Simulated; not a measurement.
# NaCd3Te3: a trial structure relaxed, part 3 of 3

The task: take a trial cell of NaCd3Te3 to zero force and stress.

DFT PBE, scalar-relativistic, plane waves, PAW. The steps go on from the part before.

## (4) Full relaxation

The end of the coarse run is made exact in the group found at a tolerance of 0.06 Å and reduced to its primitive cell.

Contents of input.yaml:

```yaml
crystal:
  lattice:
    - [6.0245319349, 0.0, 0.0]
    - [0.0, 6.0245319349, 0.0]
    - [0.0, 0.0, 6.0245319349]
  atoms:
    - { symbol: Na, position: [0.0, 0.0, 0.0] }
    - { symbol: Cd, position: [0.0, 0.5, 0.0] }
    - { symbol: Cd, position: [0.0, 0.0, 0.5] }
    - { symbol: Cd, position: [0.5, 0.0, 0.0] }
    - { symbol: Te, position: [0.5, 0.0, 0.5] }
    - { symbol: Te, position: [0.5, 0.5, 0.0] }
    - { symbol: Te, position: [0.0, 0.5, 0.5] }
basis:
  ecutwfc: 420
kpoints:
  mp_grid: { grid: [6, 6, 6] }
hamiltonian:
  xc: pbe
scf:
  occupations: { method: gaussian, width: 0.1 }
output:
  forces: true
  stress: true
  eigenvalues: true
  write_density: true
  write_potential: true
  elf: true
  volumetric_format: npy
relax:
  adjacent_minimum: "off"
  f_tol: 0.01
  max_steps: 80
  cell: { stress_tol: 0.05 }
```

Started as:

```console
$ dft run input.yaml --threads 1 --pin off --max-ram 2048MiB --backend cpu --events-out ev --progress --plain --runs-dir out
```

Log:

```text
Warning: RAYON_NUM_THREADS=1 ignored (pool sized by the plan → 1); use --threads N
Engine: dft, x86_64-unknown-linux-gnu
Pseudopotentials: kind: paw
Pseudopotential: Na, paw, valence charge 9, recommended cutoff 420 eV (normal), Na.paw
Pseudopotential: Cd, paw, valence charge 20, recommended cutoff 420 eV (normal), Cd.paw
Pseudopotential: Te, paw, valence charge 16, recommended cutoff 420 eV (normal), Te.paw
Functional definition: PBE
  parameter kappa = 0.804
  parameter beta = 0.06672455060314922
  exchange = pbe_x(kappa = kappa, mu = beta*pi^2/3)
  correlation = pbe_c(beta = beta)
Crystal: 7 atoms, lattice volume = 218.660 Å³
Basis set: ecut = 420 eV, 4337 PW (Γ), exchange–correlation on 90×90×90 points (8 copies of the dense FFT grid, shifted against one another)
Bands: 71, of which v1, the nominal top of the filled ones, is band 59 counted from 1 (58 counted from 0)
Symmetry: 48 space group operations
Space group: Pm-3m (ITA 221), of the structure as read, at distance tolerance 6.0e-5 Å
k-points: 20 of 216
Non-local potential: Na, projectors of the file, l = 0: 3, l = 1: 2, l = 2: 1
Non-local potential: Cd, projectors of the file, l = 0: 3, l = 1: 2, l = 2: 2, l = 3: 1
Non-local potential: Te, projectors of the file, l = 0: 2, l = 1: 2, l = 2: 2, l = 3: 2
PAW form: soft (Blöchl's): semilocal exchange-correlation on the pseudo side does not see the compensation charge
PAW one-centre angular grid: Na, 110 points (default); XC on 64 Gauss nodes
PAW one-centre angular grid: Cd, 590 points (default); XC on 64 Gauss nodes
PAW one-centre angular grid: Te, 590 points (default); XC on 64 Gauss nodes
Initial density: superposition of atomic densities (neutral atoms: chi_scale 0, normalization atom), corrected by the library's trained network
Initial wavefunctions: pseudopotential atomic-orbital guess
Functional: x = pbe(κ = 0.804, μ = 0.2195149727645171), c = pbe(β = 0.06672455060314922)
SCF iter   1: F=—  HF=-47189.157168 eV  |F-HF|=—  |Δ(HF+E_count)|=         —  Δρ=2.26e-3  dr2=1.65e-2  ethr=1.77e-3  ⟨swp⟩=6.9  Hψ=5344  notcnv=0  defer=21
preconditioner: auto → LDOS  [metal: Δε(μ)=0.033 eV  Ē_g=10.614 eV  σ=0.100 eV  W_gap=0.19  n_scr=56 (ndim 8)  ℏωp=18.6 eV  f_vac=0.050  D(μ)=6.67/eV (n_scr^D=56)  β→1.0]
SCF iter   2: F=—  HF=-47189.156796 eV  |F-HF|=—  |Δ(HF+E_count)|=   3.72e-4  Δρ=7.08e-4  dr2=2.11e-3  ethr=1.41e-5  ⟨swp⟩=2.0  Hψ=2195  notcnv=0  defer=33
SCF iter   3: F=—  HF=-47189.156580 eV  |F-HF|=—  |Δ(HF+E_count)|=   2.16e-4  Δρ=3.10e-4  dr2=1.69e-4  ethr=1.80e-6  ⟨swp⟩=2.5  Hψ=2120  notcnv=0  defer=33
SCF iter   4: F=—  HF=-47189.156566 eV  |F-HF|=—  |Δ(HF+E_count)|=   1.36e-5  Δρ=1.90e-4  dr2=6.84e-5  ethr=1.45e-7  ⟨swp⟩=2.0  Hψ=2483  notcnv=0  defer=33
SCF iter   5: F=—  HF=-47189.156522 eV  |F-HF|=—  |Δ(HF+E_count)|=   4.41e-5  Δρ=4.71e-5  dr2=6.34e-6  ethr=5.84e-8  ⟨swp⟩=2.1  Hψ=1872  notcnv=0  defer=33
SCF iter   6: F=—  HF=-47189.156521 eV  |F-HF|=—  |Δ(HF+E_count)|=   1.12e-6  Δρ=1.34e-5  dr2=3.73e-7  ethr=5.42e-9  ⟨swp⟩=2.1  Hψ=2233  notcnv=0  defer=33
SCF iter   7: F=-47189.156521 eV  HF=-47189.156521 eV  |F-HF|=5.29e-9  |Δ(HF+E_count)|=   5.21e-8  Δρ=3.76e-6  dr2=3.94e-8  ethr=8.55e-11  ⟨swp⟩=14.8  Hψ=10136  notcnv=0
SCF 1 converged in 7 iterations: F = -47189.156521 eV  dr2 = 3.94e-8
relax step   1: F+E_penalty+E_count = -47189.15652080 eV  Δ(F+E_penalty+E_count) = +0.000e0 eV  max|allowed force component| = 1.201e-28 eV/Å  Δτ_max = 0.0000 Å  P = +0.277 GPa  Ω = 218.660 Å³  (7 SCF iters, dr2 threshold 1.00e-7 eV, accepted)
Crystal: 7 atoms, lattice volume = 220.646 Å³
Initial density: handed on by an earlier stage of this run
Initial wavefunctions: those handed on with the density
iter 1 solved again at ethr=1.19e-6 eV; its pass at ethr=3.10e-3 eV (dr2=1.39e-3 eV) is discarded
SCF iter   1: F=—  HF=-47189.158185 eV  |F-HF|=—  |Δ(HF+E_count)|=         —  Δρ=3.29e-4  dr2=1.21e-3  ethr=1.19e-6  ⟨swp⟩=2.0  Hψ=5793  notcnv=0
preconditioner: auto → LDOS  [metal: Δε(μ)=0.024 eV  Ē_g=10.588 eV  σ=0.100 eV  W_gap=0.13  n_scr=56 (ndim 8)  ℏωp=18.5 eV  f_vac=0.046  D(μ)=7.24/eV (n_scr^D=56)  β→1.0]
SCF iter   2: F=—  HF=-47189.157953 eV  |F-HF|=—  |Δ(HF+E_count)|=   2.33e-4  Δρ=1.53e-4  dr2=6.43e-5  ethr=1.03e-6  ⟨swp⟩=2.0  Hψ=1885  notcnv=0
SCF iter   3: F=—  HF=-47189.157934 eV  |F-HF|=—  |Δ(HF+E_count)|=   1.85e-5  Δρ=1.72e-4  dr2=5.13e-5  ethr=5.49e-8  ⟨swp⟩=2.0  Hψ=2589  notcnv=0
SCF iter   4: F=—  HF=-47189.157915 eV  |F-HF|=—  |Δ(HF+E_count)|=   1.96e-5  Δρ=2.36e-5  dr2=1.87e-6  ethr=4.39e-8  ⟨swp⟩=2.0  Hψ=2474  notcnv=0
SCF iter   5: F=—  HF=-47189.157915 eV  |F-HF|=—  |Δ(HF+E_count)|=   4.79e-7  Δρ=1.18e-5  dr2=2.80e-7  ethr=1.59e-9  ⟨swp⟩=2.0  Hψ=2338  notcnv=0
SCF iter   6: F=-47189.157915 eV  HF=-47189.157915 eV  |F-HF|=2.81e-9  |Δ(HF+E_count)|=   3.16e-8  Δρ=1.92e-6  dr2=1.20e-8  ethr=1.63e-10  ⟨swp⟩=10.2  Hψ=9346  notcnv=0
SCF 2 converged in 6 iterations: F = -47189.157915 eV  dr2 = 1.20e-8
relax step   2: F+E_penalty+E_count = -47189.15791498 eV  Δ(F+E_penalty+E_count) = -1.394e-3 eV  max|allowed force component| = 6.023e-29 eV/Å  Δτ_max = 0.0000 Å  P = +0.012 GPa  Ω = 220.646 Å³  energy of the carried Pulay correction = -3.819e-4 eV  (6 SCF iters, dr2 threshold 1.91e-7 eV, accepted)
Initial wavefunctions: pseudopotential atomic-orbital guess (no wavefunctions were taken with the density)
iter 1 solved again at ethr=1.70e-7 eV; its pass at ethr=3.10e-3 eV (dr2=1.99e-4 eV) is discarded
SCF iter   1: F=—  HF=-47189.157740 eV  |F-HF|=—  |Δ(HF+E_count)|=         —  Δρ=1.07e-4  dr2=6.51e-7  ethr=1.70e-7  ⟨swp⟩=3.9  Hψ=9040  notcnv=0
preconditioner: auto → LDOS  [metal: Δε(μ)=0.032 eV  Ē_g=10.586 eV  σ=0.100 eV  W_gap=0.18  n_scr=56 (ndim 8)  ℏωp=18.5 eV  f_vac=0.045  D(μ)=7.20/eV (n_scr^D=56)  β→1.0]
SCF iter   2: F=—  HF=-47189.158345 eV  |F-HF|=—  |Δ(HF+E_count)|=   6.05e-4  Δρ=8.94e-6  dr2=1.06e-7  ethr=5.57e-10  ⟨swp⟩=3.0  Hψ=2764  notcnv=0
SCF iter   3: F=—  HF=-47189.158345 eV  |F-HF|=—  |Δ(HF+E_count)|=   6.14e-8  Δρ=6.43e-6  dr2=6.14e-8  ethr=9.09e-11  ⟨swp⟩=2.0  Hψ=2590  notcnv=0
SCF iter   4: F=—  HF=-47189.158345 eV  |F-HF|=—  |Δ(HF+E_count)|=   5.03e-8  Δρ=2.13e-6  dr2=7.31e-9  ethr=5.24e-11  ⟨swp⟩=2.0  Hψ=1813  notcnv=0
SCF iter   5: F=—  HF=-47189.158345 eV  |F-HF|=—  |Δ(HF+E_count)|=  6.26e-10  Δρ=5.49e-7  dr2=4.89e-10  ethr=6.25e-12  ⟨swp⟩=3.0  Hψ=2781  notcnv=0
SCF iter   6: F=-47189.158345 eV  HF=-47189.158345 eV  |F-HF|=4.37e-11  |Δ(HF+E_count)|=  8.00e-11  Δρ=5.91e-8  dr2=1.33e-11  ethr=1.00e-12  ⟨swp⟩=6.3  Hψ=7339  notcnv=0
SCF 3 converged in 6 iterations: F = -47189.158345 eV  dr2 = 1.33e-11
relax step   3: F+E_penalty+E_count = -47189.15834507 eV  Δ(F+E_penalty+E_count) = -4.301e-4 eV  max|allowed force component| = 1.993e-29 eV/Å  Δτ_max = 0.0000 Å  P = +0.011 GPa  Ω = 220.646 Å³  stress off target by 1.14e-2 GPa  SCF on the basis re-selected at this cell (its energy is not comparable with the rows above)  (6 SCF iters)
basis re-selected at this cell: Δ(F+E_penalty+E_count) = -4.301e-4 eV, ΔP = -0.001 GPa vs the last step (what re-selecting the basis moved, of the pressure what is left beyond the Pulay correction that the steps carried, after the strain that the cell walked since its last selection, with what the two solves' SCF thresholds leave and, on support functions, any second-order correction that the steps lacked; it is no measure of the basis error at this ecutwfc). This SCF's stress stands 1.14e-2 GPa from its target on what of the cell is left free (relax.cell.stress_tol is 5.00e-2 GPa) and its largest allowed force component is 1.99e-29 eV/Å (relax.f_tol is 1.00e-2 eV/Å): within both
SCF converged after 6 iterations
Free energy (F): -47189.158345 eV
Harris-Foulkes:  -47189.158345 eV  (|F-HF|=4.37e-11)
Internal energy: -47189.122371 eV  (E = F + TS)
E sigma→0 (E₀):  -47189.140358 eV
Entropy (-TS):   -0.035974 eV (-5.139 meV/atom)
Fermi energy:    7.700108 eV
--- Per-component energies (eV) ---
  E_band       = -2568.832105
  E_kinetic    = 2173.766178
  E_local      = -16901.277760  (includes V_loc(G=0)·N_el)
  E_nonlocal   = -717.892642
  E_hartree    = 8349.536228
  E_xc         = -939.326358
  E_vxc        = -1023.575981  (∫ρ·V_xc dr)
  E_paw        = -26498.617031  (= ΣΔE_a)
  E_vpaw       = -2798.924047  (= ΣTr[D̂ρ^β])
  E_aug_tail   = -0.000538  (compensation charges beyond the density's cutoff)
  E_ewald      = -12655.310448
  E_smearing   = -0.035974  (= −TS)
  E_closure    = -0.000000  (closes the sum)
  Σ components = -47189.158345   (vs F -47189.158345, Δ=0.00e0)
--- Forces (eV/Å), atoms counted from 1 ---
  atom   1  Na    -0.00000000    -0.00000000     0.00000000
  atom   2  Cd     0.00000000     0.00000000     0.00000000
  atom   3  Cd    -0.00000000    -0.00000000     0.00000000
  atom   4  Cd     0.00000000    -0.00000000    -0.00000000
  atom   5  Te     0.00000000     0.00000000    -0.00000000
  atom   6  Te     0.00000000    -0.00000000    -0.00000000
  atom   7  Te     0.00000000     0.00000000     0.00000000
  max |Σ_I F_I| component: 3.37e-29 eV/Å
--- Stress (GPa, compression-positive) ---
        0.011440      -0.000000       0.000000
       -0.000000       0.011440      -0.000000
        0.000000      -0.000000       0.011440
  P = ⅓ Tr σ = 0.0114 GPa (0.114 kbar)
--- Band table (eV; the first three rows and the last of 20) ---
  k-point 0: bands = ["-94.9736", "-94.9736", "-94.9736", "-56.1224", "-56.1224", "-56.1224", "-55.9840", "-55.9840", "-55.9840", "-55.9840", "-55.9840", "-55.9840", "-45.2807", "-28.7070", "-28.7070", "-28.7058", "-28.7002", "-28.7002", "-28.7002", "-28.5890", "-28.5890", "-28.5890", "-28.5868", "-28.5868", "-28.5868", "-28.5537", "-28.5529", "-28.5529", "-17.2082", "-17.2082", "-17.2082", "-3.5140", "-2.9260", "-2.9260", "-0.9579", "-0.9579", "-0.9579", "-0.9519", "-0.9519", "-0.9487", "-0.8055", "-0.7955", "-0.7955", "-0.7955", "-0.7512", "-0.7512", "-0.7512", "-0.1857", "-0.1857", "4.2937", "4.2937", "4.2937", "5.2159", "5.5663", "5.5663", "5.5663", "6.3704", "6.3704", "7.4822", "7.4822", "7.4822", "10.6386", "10.6386", "10.6386", "12.3428", "12.3428", "12.3428", "12.5642", "14.3504", "15.4146", "15.4146"]
  k-point 1: bands = ["-94.9736", "-94.9736", "-94.9736", "-56.1224", "-56.1224", "-56.1224", "-55.9840", "-55.9840", "-55.9840", "-55.9840", "-55.9840", "-55.9840", "-45.2807", "-28.7069", "-28.7069", "-28.7058", "-28.7002", "-28.7002", "-28.7002", "-28.5890", "-28.5889", "-28.5889", "-28.5869", "-28.5869", "-28.5868", "-28.5537", "-28.5529", "-28.5528", "-17.2084", "-17.2082", "-17.2082", "-3.4559", "-2.9437", "-2.8800", "-0.9693", "-0.9572", "-0.9559", "-0.9491", "-0.9491", "-0.9364", "-0.8241", "-0.8085", "-0.8085", "-0.7955", "-0.7538", "-0.7538", "-0.7519", "-0.2859", "-0.2405", "3.9801", "4.3843", "4.3843", "4.9089", "5.5101", "5.5101", "5.6709", "6.3825", "7.4085", "7.4197", "7.4197", "7.6565", "10.3739", "10.3739", "10.4199", "12.4380", "12.8247", "12.8247", "12.8841", "14.7151", "14.7344", "15.0516"]
  k-point 2: bands = ["-94.9736", "-94.9736", "-94.9736", "-56.1224", "-56.1224", "-56.1224", "-55.9840", "-55.9840", "-55.9840", "-55.9840", "-55.9840", "-55.9840", "-45.2807", "-28.7068", "-28.7067", "-28.7059", "-28.7002", "-28.7002", "-28.7002", "-28.5890", "-28.5885", "-28.5885", "-28.5873", "-28.5873", "-28.5868", "-28.5535", "-28.5530", "-28.5528", "-17.2089", "-17.2082", "-17.2082", "-3.3064", "-3.0066", "-2.7783", "-1.0191", "-0.9758", "-0.9558", "-0.9240", "-0.9240", "-0.9042", "-0.8682", "-0.8422", "-0.8422", "-0.7955", "-0.7587", "-0.7587", "-0.7532", "-0.4806", "-0.3425", "3.6850", "4.3598", "4.6344", "4.6344", "5.3115", "5.3115", "6.0045", "6.4917", "7.3324", "7.3324", "8.3732", "9.0093", "9.9758", "9.9758", "10.1196", "12.7228", "12.8112", "13.7198", "13.8310", "13.8824", "13.8824", "13.8933"]
  k-point 19: bands = ["-94.9736", "-94.9736", "-94.9736", "-56.1226", "-56.1223", "-56.1223", "-55.9841", "-55.9841", "-55.9841", "-55.9839", "-55.9839", "-55.9839", "-45.2806", "-28.7062", "-28.7062", "-28.7062", "-28.7005", "-28.7000", "-28.7000", "-28.5880", "-28.5880", "-28.5880", "-28.5877", "-28.5877", "-28.5877", "-28.5530", "-28.5530", "-28.5530", "-17.2091", "-17.2091", "-17.2091", "-2.6817", "-2.6817", "-2.6817", "-1.0317", "-1.0317", "-1.0317", "-1.0257", "-1.0257", "-1.0257", "-0.9260", "-0.9260", "-0.9260", "-0.8415", "-0.8204", "-0.8204", "-0.8204", "-0.7407", "-0.7407", "2.8109", "2.8109", "2.8109", "5.1703", "6.1141", "7.6787", "7.6787", "7.6787", "8.0115", "8.0115", "10.8921", "10.8921", "10.8921", "11.0536", "11.0536", "11.0536", "11.7403", "11.7403", "11.7403", "12.0447", "12.0447", "14.6679"]
--- Relaxed structure (2 steps of the walk, 2 accepted, 1 SCFs on fresh bases) ---
  F+E_penalty+E_count = -47189.15834507 eV   max|allowed force component| = 1.993e-29 eV/Å   (the final SCF, on the basis selected at the relaxed cell)
  cell:  # Å, volume = 220.6460 Å³
    - [6.042713275064495, -6.620384183831123e-35, -6.419766481290786e-35]
    - [1.905868174133202e-34, 6.042713275064495, 3.209883240645393e-35]
    - [-1.2839532962581572e-34, 3.209883240645393e-35, 6.042713275064495]
  atoms:
    - { symbol: Na, position: [-1.703658486871805e-36, 1.1536116804646777e-36, -1.5163452500953236e-37] }
    - { symbol: Cd, position: [8.979142461348777e-37, 0.5, 9.811645735910952e-38] }
    - { symbol: Cd, position: [1.2309155559597317e-36, 1.5460775099011163e-37, 0.5] }
    - { symbol: Cd, position: [0.5, -1.0108968333968826e-36, 7.730387549505481e-38] }
    - { symbol: Te, position: [0.5, -3.8651937747527775e-37, 0.5] }
    - { symbol: Te, position: [0.5, 0.5, 5.649129363100178e-38] }
    - { symbol: Te, position: [6.065381000381278e-37, 0.5, 0.5] }
```

It took 35 s on 1 thread of Intel Xeon 6975P-C (Granite Rapids), shared host; peak memory 0.73 GiB.

Relaxation path:

| step | E - E(step 1) (eV/cell) | largest force component (eV/Å) | pressure (GPa) | volume (Å³) |
| --- | --- | --- | --- | --- |
| 1 | 0.0000 | 0.0000 | 0.28 | 218.66 |
| 2 | -0.0014 | 0.0000 | 0.01 | 220.65 |
| 3 | -0.0018 | 0.0000 | 0.01 | 220.65 |

Step 1 is the start. Step 3 repeats the geometry before it on a plane-wave basis chosen anew for that cell, so its energy need not be comparable with the rows above.

|  | before | after | change |
| --- | --- | --- | --- |
| a (Å) | 6.025 | 6.043 | +0.3 % |
| b (Å) | 6.025 | 6.043 | +0.3 % |
| c (Å) | 6.025 | 6.043 | +0.3 % |
| volume (Å³/atom) | 31.24 | 31.52 | +0.9 % |
| shortest distance (Å) | 3.012 | 3.021 | +0.3 % |
| space group (0.01 Å) | Pm-3m | Pm-3m | same |

The run keeps the 48 symmetry operations of the start, so it could not have lowered the symmetry.

Density in a lattice plane of the grid's cell (edges 6.04 and 6.04 Å, at 0.000 of the third edge), which holds Na and Cd and Te.

Ten even steps from '0' (0.04 e/Å³) to '9' (25.55 e/Å³):
```
531000000025652000000013
000000000001210000000000
000000000000000000000000
000000000000000000000000
000000000000000000000000
000000000000000000000000
000000000000000000000000
210000000001110000000001
752000000013431000000025
973000000025652000000037
752000000013431000000025
210000000001110000000001
000000000000000000000000
000000000000000000000000
000000000000000000000000
000000000000000000000000
000000000000000000000000
000000000001210000000000
531000000025652000000013
852000000137973100000025
```
Columns run along the first of these edges and rows up along the second, over one cell in 24 and 20 even steps from the bottom left corner. Atoms in the plane (fractional): Na at (1.00, 1.00), Cd at (0.00, 0.50), Cd at (0.50, 0.00), Te at (0.50, 0.50).

ELF in the same plane.

Ten even steps from '0' (0.01) to '9' (0.91):
```
456300122457875422100365
663000122345554322100036
110001122222322222110001
000011112222222221111000
111111123344444332111111
222212235566666553221222
332212356655555665321223
554212366543234566321245
875322465420002456422357
986422465410001456422468
875322465420002456422357
554212366543234566321245
332212356655555665321223
222212235566666553221222
111111123344444332111111
000011112222222221111000
110001122222322222110001
663000122345554322100036
456300122457875422100365
136400122468986422100463
```
Columns run along the first of these edges and rows up along the second, over one cell in 24 and 20 even steps from the bottom left corner. Atoms in the plane (fractional): Na at (1.00, 1.00), Cd at (0.00, 0.50), Cd at (0.50, 0.00), Te at (0.50, 0.50).

Both are smooth fields of the valence electrons: close to the nuclei they are not physical.

The highest ELF values outside the cores: 0.79 beside Te, off the lines to its neighbours, 1.4 Å from Te.

## (5) Variant: mp_grid.grid [2, 2, 2]

Contents of input.yaml:

```yaml
crystal:
  lattice:
    - [6.0427132751, 0.0, 0.0]
    - [0.0, 6.0427132751, 0.0]
    - [0.0, 0.0, 6.0427132751]
  atoms:
    - { symbol: Na, position: [0.0, 0.0, 0.0] }
    - { symbol: Cd, position: [0.0, 0.5, 0.0] }
    - { symbol: Cd, position: [0.0, 0.0, 0.5] }
    - { symbol: Cd, position: [0.5, 0.0, 0.0] }
    - { symbol: Te, position: [0.5, 0.0, 0.5] }
    - { symbol: Te, position: [0.5, 0.5, 0.0] }
    - { symbol: Te, position: [0.0, 0.5, 0.5] }
basis:
  ecutwfc: 420
kpoints:
  mp_grid: { grid: [2, 2, 2] }
hamiltonian:
  xc: pbe
scf:
  occupations: { method: gaussian, width: 0.1 }
output:
  forces: true
  eigenvalues: true
  stress: true
```

Started as:

```console
$ dft run input.yaml --threads 1 --pin off --max-ram 2048MiB --backend cpu --events-out ev --progress --plain --runs-dir out
```

Log (excerpt; [...] marks lines left out):

```text
Warning: RAYON_NUM_THREADS=1 ignored (pool sized by the plan → 1); use --threads N
[...]
[... 5 set-up lines as earlier in the session ...]
[...]
Crystal: 7 atoms, lattice volume = 220.646 Å³
[...]
  atom   3  Cd    -0.00000000     0.00000000     0.00000000
  atom   4  Cd    -0.00000000    -0.00000000     0.00000000
  atom   5  Te    -0.00000000    -0.00000000     0.00000000
  atom   6  Te    -0.00000000    -0.00000000     0.00000000
  atom   7  Te    -0.00000000     0.00000000     0.00000000
[...]
--- Stress (GPa, compression-positive) ---
        0.330295       0.000000       0.000000
        0.000000       0.330295       0.000000
        0.000000       0.000000       0.330295
  P = ⅓ Tr σ = 0.3303 GPa (3.303 kbar)
--- Band table (eV) ---
[...]
```

It took 2.6 s on 1 thread of Intel Xeon 6975P-C (Granite Rapids), shared host; peak memory 0.56 GiB.

```
    run     ending    energy change  pressure (GPa)  gap (eV)  force (eV/Å)  cycles   time
 step 4  converged                0             0.0      0.00          0.00       -   35 s
variant  converged  -122.5 meV/atom             0.3      0.00          0.00       8  2.6 s
```

Changing the k-point mesh moves the energy by -122.5 meV/atom, and the pressure goes from 0.0 to 0.3 GPa. The energy is not variational in the mesh, so the sign tells nothing. The variant is not converged in its settings.

## (6) Outcome

What follows sums up all 3 parts. Changes of volume or cell count from the first structure of part 1.

```
                              quantity                                                                      value
symmetry at the end (tolerance 0.05 Å)                                                space group Pm-3m (No. 221)
                     conventional cell  a = 6.043 Å, b = 6.043 Å, c = 6.043 Å, α = 90.00°, β = 90.00°, γ = 90.00°
                                volume                                                              31.52 Å³/atom
              energy over the elements                                                              +0.07 eV/atom
                       gap on the mesh                                                               none (metal)
```

In words: The space group Pm-3m (No. 221) is kept, and the volume per atom grows by 26.8 % from the first guess. With a positive formation energy it can't be a ground state. No finished test with a distortion of lower symmetry is shown, so the end may be a saddle point. The runs treat Te without spin-orbit coupling.
